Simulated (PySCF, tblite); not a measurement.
**C6H15GeN: geometry, infrared bands and NMR shifts**

What infrared bands and NMR shifts should C6H15GeN (`C=CC[N]([GeH3])CCC`) show?

Programs: tblite 0.8.0 and PySCF 2.14.0, with density-fitted response routines of our own. Each step states its level of theory. These are calculated values for one molecule in the gas phase, unless marked as measured. Atoms count from 0, in the outputs and in this text.

**1. Starting geometry**

23 atoms, charge 0, multiplicity 1; geometry from: force field or distance geometry start.

Bonds of the start (Å): C0–C1 1.32, C1–C2 1.50, C2–N3 1.40, N3–Ge4 1.79, N3–C5 1.40, C5–C6 1.53, C6–C7 1.53, C0–H8 1.11, C0–H9 1.10, C1–H10 1.09, C2–H11 1.13, C2–H12 1.13, Ge4–H13 1.55, Ge4–H14 1.57, Ge4–H15 1.57, C5–H16 1.12, C5–H17 1.12, C6–H18 1.11, C6–H19 1.10, C7–H20 1.09, C7–H21 1.09, C7–H22 1.12.

**2. Optimising the geometry with GFN2-xTB**

What the job is given:

```
{"job": {"kind": "relax", "xc": "GFN2-xTB", "basis": "xTB"}, "charge": 0, "multiplicity": 1}
C     -3.538000    -0.400800     0.026300
C     -2.456700     0.071100     0.609300
C     -1.140800    -0.529200     0.209800
N     -0.228900     0.371500    -0.347800
Ge    -0.419700     2.146300    -0.160600
C      0.997800    -0.133600    -0.781000
C      1.811400    -0.570100     0.439400
C      3.118100    -1.110800    -0.139100
H     -3.445100    -1.196800    -0.736900
H     -4.543400    -0.025400     0.272400
H     -2.468400     0.838600     1.380400
H     -1.403300    -1.417700    -0.439100
H     -0.757000    -1.011000     1.156300
H     -1.874600     2.670300    -0.256200
H      0.156700     2.579800     1.232100
H      0.431300     2.972000    -1.187100
H      0.850500    -1.047900    -1.418200
H      1.620600     0.579800    -1.373300
H      1.997000     0.278800     1.129500
H      1.217100    -1.323900     0.967500
H      3.691000    -0.238400    -0.463400
H      3.595800    -1.743500     0.615300
H      2.784000    -1.732000    -1.007300
```

Launch:

```
$ OMP_NUM_THREADS=1 python probes_run.py task.json out
```

One launch serves the whole session: the jobs run in the order shown.

The program printed:

```text
step      E/eV     max force
  0    -687.95213    2.531
  1    -688.20178    1.152
  2    -688.32188    0.848
  3    -688.39196    0.853
  4    -688.44442    0.587
  5    -688.49422    0.457
  6    -688.52149    0.451
  7    -688.54593    0.389
  8    -688.56570    0.318
  9    -688.58091    0.275
 10    -688.59029    0.200
 11    -688.59807    0.223
 12    -688.60593    0.222
 13    -688.61310    0.203
 14    -688.61916    0.182
 15    -688.62446    0.181
 16    -688.62893    0.153
 17    -688.63197    0.101
 18    -688.63370    0.078
 19    -688.63490    0.085
 20    -688.63619    0.083
 21    -688.63756    0.081
 22    -688.63868    0.069
 23    -688.63945    0.056
 24    -688.64007    0.053
 25    -688.64073    0.060
 26    -688.64155    0.071
 27    -688.64258    0.097
 28    -688.64378    0.098
 29    -688.64507    0.092
 30    -688.64647    0.090
 31    -688.64810    0.094
 32    -688.64997    0.126
 33    -688.65186    0.121
 34    -688.65355    0.074
 35    -688.65512    0.107
 36    -688.65688    0.114
 37    -688.65880    0.094
 38    -688.66034    0.070
 39    -688.66133    0.063
 40    -688.66216    0.072
 41    -688.66288    0.094
 42    -688.66378    0.097
 43    -688.66444    0.063
 44    -688.66507    0.052
 45    -688.66542    0.054
 46    -688.66617    0.053
 47    -688.66658    0.039
 48    -688.66690    0.036
 49    -688.66720    0.043
 50    -688.66759    0.047
 51    -688.66795    0.040
 52    -688.66823    0.042
 53    -688.66845    0.037
 54    -688.66871    0.038
 55    -688.66903    0.039
 56    -688.66938    0.039
 57    -688.66976    0.039
 58    -688.67018    0.050
 59    -688.67067    0.061
 60    -688.67116    0.047
 61    -688.67164    0.049
 62    -688.67212    0.064
 63    -688.67265    0.064
 64    -688.67317    0.053
 65    -688.67358    0.043
 66    -688.67386    0.040
 67    -688.67408    0.035
 68    -688.67428    0.031
 69    -688.67445    0.027
 70    -688.67458    0.028
 71    -688.67470    0.023
 72    -688.67481    0.025
 73    -688.67490    0.021
 74    -688.67498    0.019
 75    -688.67503    0.019
 76    -688.67508    0.015
 77    -688.67513    0.017
 78    -688.67516    0.012
 79    -688.67519    0.012
 80    -688.67521    0.014
 81    -688.67525    0.015
 82    -688.67529    0.016
 83    -688.67533    0.017
 84    -688.67536    0.010
```

Step by step: (not every step is listed)

```csv
step,energy from step 0 (eV),largest force (eV/Å)
0,0.0000,2.5307
1,-0.2496,1.1522
2,-0.3697,0.8483
3,-0.4398,0.8530
4,-0.4923,0.5872
5,-0.5421,0.4565
6,-0.5694,0.4514
7,-0.5938,0.3887
8,-0.6136,0.3181
15,-0.6723,0.1813
22,-0.6866,0.0689
29,-0.6929,0.0917
36,-0.7047,0.1137
43,-0.7123,0.0633
50,-0.7155,0.0468
57,-0.7176,0.0392
64,-0.7210,0.0532
71,-0.7226,0.0227
78,-0.7230,0.0121
79,-0.7231,0.0121
80,-0.7231,0.0141
81,-0.7231,0.0153
82,-0.7232,0.0159
83,-0.7232,0.0166
84,-0.7232,0.0104
```

Distances of close pairs at the start and the end, largest changes first:

```csv
bond,before (Å),after (Å),change (Å)
Ge4–H15,1.568,1.494,-0.074
C2–N3,1.398,1.456,+0.058
Ge4–H14,1.568,1.514,-0.054
Ge4–H13,1.549,1.495,-0.054
N3–C5,1.396,1.447,+0.052
C2–H11,1.131,1.098,-0.034
C7–H22,1.119,1.088,-0.031
C0–H8,1.107,1.078,-0.029
```

The end geometry stands in the next job.

**3. Infrared spectrum with GFN2-xTB**

What the job is given:

```
{"job": {"kind": "ir", "xc": "GFN2-xTB", "basis": "xTB"}, "charge": 0, "multiplicity": 1}
C     -3.691695    -0.288454    -0.016070
C     -2.550570     0.037960     0.559733
C     -1.235040    -0.592284     0.243740
N     -0.336330     0.347427    -0.410463
Ge    -0.366108     2.121081     0.000585
C      0.920978    -0.248556    -0.808056
C      1.880525    -0.564702     0.343773
C      3.237106    -1.028784    -0.166798
H     -3.743853    -1.054604    -0.772637
H     -4.621459     0.185805     0.249393
H     -2.519648     0.804790     1.327114
H     -1.382615    -1.448821    -0.426406
H     -0.800605    -0.971482     1.183530
H     -1.694217     2.676884    -0.402554
H     -0.135470     2.469754     1.455619
H      0.731187     2.722946    -0.815759
H      0.710460    -1.166583    -1.370359
H      1.412808     0.455653    -1.486994
H      2.000887     0.341963     0.945896
H      1.449052    -1.338166     0.982542
H      3.700255    -0.255653    -0.775816
H      3.901769    -1.255321     0.663575
H      3.127829    -1.923871    -0.775272
```

The program printed:

```text
mode    cm-1     km/mol
  1      37.0      0.11
  2      58.4      0.08
  3      60.3      0.03
  4      68.0      0.47
  5     131.5      0.53
  6     151.2      1.62
  7     219.6      0.23
  8     226.6      2.70
  9     288.7      1.46
 10     305.5      3.35
 11     336.6      2.33
 12     385.2     13.66
 13     456.9      4.88
 14     522.8    110.78
 15     570.8     67.88
 16     606.3     57.17
 17     660.0     29.48
 18     779.0    314.36
 19     784.4     11.18
 20     824.9    148.22
 21     855.4    151.59
 22     895.4      6.72
 23     900.9      1.71
 24     922.4      7.87
 25     929.1      4.12
 26     982.3      3.68
 27    1012.8     20.83
 28    1047.2     50.26
 29    1090.2      0.46
 30    1109.2      2.94
 31    1116.4     39.23
 32    1165.5     19.62
 33    1182.1     29.35
 34    1219.7      6.40
 35    1251.5      6.05
 36    1269.4      4.49
 37    1285.1      4.59
 38    1301.5      5.11
 39    1341.0      2.53
 40    1359.5     14.31
 41    1413.5      0.43
 42    1414.2      0.90
 43    1475.2      1.02
 44    1482.6      0.58
 45    1491.3      0.29
 46    1502.9      2.81
 47    1505.2      2.23
 48    1717.2      7.71
 49    1873.8    326.65
 50    2013.1    323.26
 51    2070.9    452.56
 52    2814.6     71.86
 53    2901.6      6.88
 54    2904.3    101.52
 55    2927.8     44.42
 56    2937.9     82.76
 57    2977.3     45.53
 58    3009.1     57.03
 59    3031.7     52.77
 60    3032.9     47.99
 61    3038.7     31.43
 62    3096.0     19.02
 63    3122.6     43.04
```

Which atoms move in the most intense modes:

```csv
cm⁻¹,km/mol,atoms
523,110.8,"H14 55 %, H13 22 %"
779,314.4,"H15 44 %, H13 34 %, H14 18 %"
825,148.2,"H15 56 %, H14 22 %, H13 20 %"
855,151.6,"H14 46 %, H13 44 %"
1874,326.6,H14 94 %
2013,323.3,"H13 60 %, H15 34 %"
2071,452.6,"H15 62 %, H13 36 %"
2904,101.5,"H16 62 %, H11 27 %"
```

**4. NMR shieldings: PBE0/pcSseg-1**

The job, as its differences from that of step 3:

```diff
@@ -1,2 +1,2 @@
-{"job": {"kind": "ir", "xc": "GFN2-xTB", "basis": "xTB"}, "charge": 0, "multiplicity": 1}
+{"job": {"kind": "nmr", "xc": "PBE0", "basis": "pcSseg-1"}, "charge": 0, "multiplicity": 1}
 C     -3.691695    -0.288454    -0.016070
```

Method: GIAO PBE0/pcSseg-1 NMR shielding, non-relativistic, gas phase.

The program printed:

```text
coarse grid: 80696 points
cycle   1  E = -2368.4115734567  dE =  7.836e-02  |g| = 9.373e-01  |ddm| = 4.235e+00
cycle   2  E = -2368.3777554842  dE =  3.382e-02  |g| = 9.790e-01  |ddm| = 1.162e+00
cycle   3  E = -2368.4960849533  dE = -1.183e-01  |g| = 1.415e-01  |ddm| = 7.565e-01
cycle   4  E = -2368.4992410982  dE = -3.156e-03  |g| = 6.808e-02  |ddm| = 1.740e-01
cycle   5  E = -2368.5001813359  dE = -9.402e-04  |g| = 8.123e-03  |ddm| = 6.887e-02
cycle   6  E = -2368.5001938143  dE = -1.248e-05  |g| = 3.966e-03  |ddm| = 1.159e-02
cycle   7  E = -2368.5001975803  dE = -3.766e-06  |g| = 9.934e-04  |ddm| = 3.646e-03
final grid: 171864 points
cycle   8  E = -2368.5003329944  dE =  1.768e-07  |g| = 1.560e-03  |ddm| = 3.398e-03
cycle   9  E = -2368.5003318222  dE =  1.172e-06  |g| = 2.657e-03  |ddm| = 3.197e-03
cycle  10  E = -2368.5003336013  dE = -1.779e-06  |g| = 1.632e-04  |ddm| = 2.049e-03
cycle  11  E = -2368.5003336075  dE = -6.258e-09  |g| = 3.063e-05  |ddm| = 1.975e-04
cycle  12  E = -2368.5003336077  dE = -1.414e-10  |g| = 8.141e-06  |ddm| = 2.835e-05
converged SCF energy = -2368.5003336077

GIAO shielding tensors (ppm)
atom      isotropic    diamagn.    paramagn.     s11        s22        s33       span
  0 C       61.245     252.800    -191.555    -51.540     77.735    157.541    209.082
  1 C       40.536     259.227    -218.691    -83.948     48.817    156.741    240.689
  2 C      126.708     246.115    -119.407    104.694    125.909    149.521     44.828
  3 N      230.660     332.645    -101.985    184.689    226.395    280.896     96.207
  4 Ge    1478.897    2758.712   -1279.815   1361.953   1406.020   1668.719    306.767
  5 C      123.936     246.139    -122.203     97.598    111.530    162.680     65.082
  6 C      161.760     251.315     -89.555    141.883    168.645    174.751     32.867
  7 C      173.775     245.037     -71.261    164.535    168.319    188.471     23.936
  8 H       26.083      31.524      -5.440     22.434     25.222     30.594      8.160
  9 H       26.223      27.873      -1.649     23.041     25.060     30.569      7.529
 10 H       25.366      32.284      -6.918     21.716     24.134     30.249      8.533
 11 H       28.633      33.971      -5.338     24.596     26.967     34.337      9.741
 12 H       27.790      32.981      -5.191     22.913     28.096     32.362      9.449
 13 H       27.190      30.804      -3.614     19.685     23.480     38.404     18.718
 14 H       26.952      30.866      -3.915     20.492     22.072     38.291     17.800
 15 H       27.746      31.385      -3.640     21.039     23.838     38.360     17.321
 16 H       28.841      33.549      -4.708     23.632     29.476     33.417      9.785
 17 H       28.733      34.057      -5.324     23.216     29.296     33.688     10.471
 18 H       30.727      33.888      -3.162     25.242     32.191     34.747      9.505
 19 H       29.698      33.675      -3.976     24.053     31.597     33.445      9.391
 20 H       30.946      28.870       2.076     26.302     29.509     37.026     10.724
 21 H       30.509      27.090       3.420     25.762     27.686     38.080     12.318
 22 H       31.026      28.732       2.295     26.339     29.107     37.632     11.293
```

Run time: 51 s. Hardware: 1 thread of Intel Xeon Platinum 8488C, shared host; peak memory 1.1 GiB.

Shifts follow as δ = σ(reference) − σ, with reference shieldings (ppm) from runs at the same level and on the same kind of geometry: ¹H TMS 31.72, ¹³C TMS 186.9, ¹⁵N NH3 267.7, ⁷³Ge GeMe4 1331. The references are single molecules in the gas phase, so shifts against H2O, NH3, PH3, H3PO4 or CFCl3 are not on the usual liquid scales and can be off by tens of ppm. Atoms listed in one row are averaged.

```csv
atoms,environment,σ (ppm),δ (ppm)
C1,alkene CH,40.5,146.4
C0,terminal =CH2 carbon,61.2,125.7
C5,sp3 CH2 bonded to N,123.9,63.0
C2,allylic sp3 CH2 bonded to N,126.7,60.2
C6,sp3 CH2,161.8,25.2
C7,methyl carbon,173.8,13.1
H10,hydrogen on an alkene CH,25.37,6.35
H8,hydrogen on a terminal =CH2 carbon,26.08,5.63
H9,hydrogen on a terminal =CH2 carbon,26.22,5.49
"H13, H14, H15",hydrogen on a germanium bonded to N,27.30,4.42
"H11, H12",hydrogen on an allylic sp3 CH2 bonded to N,28.21,3.51
"H16, H17",hydrogen on an sp3 CH2 bonded to N,28.79,2.93
"H18, H19",hydrogen on an sp3 CH2,30.21,1.50
"H20, H21, H22",hydrogen on a methyl carbon,30.83,0.89
N3,"nitrogen bonded to 2 C, Ge",230.7,37.1
Ge4,"germanium bonded to N, 3 H",1479,-148
```

The run also stored atomic charges by several schemes (e):

```csv
atoms,Mulliken,IAO,Hirshfeld,ESP fit
C0,-0.13,-0.31,-0.10,-0.43
C1,-0.30,-0.13,-0.04,-0.15
C2,0.10,-0.15,-0.03,-0.01
N3,-0.86,-0.48,-0.18,-0.31
Ge4,0.42,0.58,0.33,0.26
C5,0.02,-0.14,-0.03,-0.19
C6,-0.30,-0.26,-0.07,0.31
C7,-0.27,-0.42,-0.12,-0.44
```

Mayer bond orders: C0–C1 2.00, C1–C2 1.04, C2–N3 0.92, N3–Ge4 0.85, N3–C5 0.97, C5–C6 1.01, C6–C7 1.06.

**5. Summary of results**

| quantity | value |
| --- | --- |
| strongest single infrared mode (GFN2-xTB) | 2071 cm⁻¹, 453 km/mol |
| zero-point energy (GFN2-xTB) | 119.3 kcal/mol |
| ¹³C shifts against TMS (PBE0/pcSseg-1) | 146.4, 125.7, 63.0, 60.2, 25.2, 13.1 ppm |
| ¹H shifts against TMS (PBE0/pcSseg-1, means over atoms taken as alike) | 6.35, 5.63, 5.49, 4.42, 3.51, 2.93, 1.50, 0.89 ppm |
| ¹⁵N shifts against NH3 (PBE0/pcSseg-1) | 37.1 ppm |
| ⁷³Ge shifts against GeMe4 (PBE0/pcSseg-1) | -148 ppm |

**Reading.** Relaxing lowered the energy by 0.723 eV in 84 steps; the close pair that moved most is Ge4–H15, from 1.568 to 1.494 Å. All 63 modes are real, so the xTB geometry is a minimum. The strongest single mode, at 2071 cm⁻¹, moves mainly H15 and H13. Unscaled tight-binding wavenumbers are off by several per cent, some by more. Its intensities can rank the bands wrongly. C1 (alkene CH) lies farthest downfield among carbon, at 146.4 ppm; the olefinic region. H10 (hydrogen on an alkene CH) lies farthest downfield among hydrogen, at 6.35 ppm; olefinic region. At PBE0/pcSseg-1: The largest span, 307 ppm, is at Ge4, where the paramagnetic term is -1280 ppm. Spin-orbit coupling is left out, which matters for shieldings and couplings at and beside the heavy atoms.
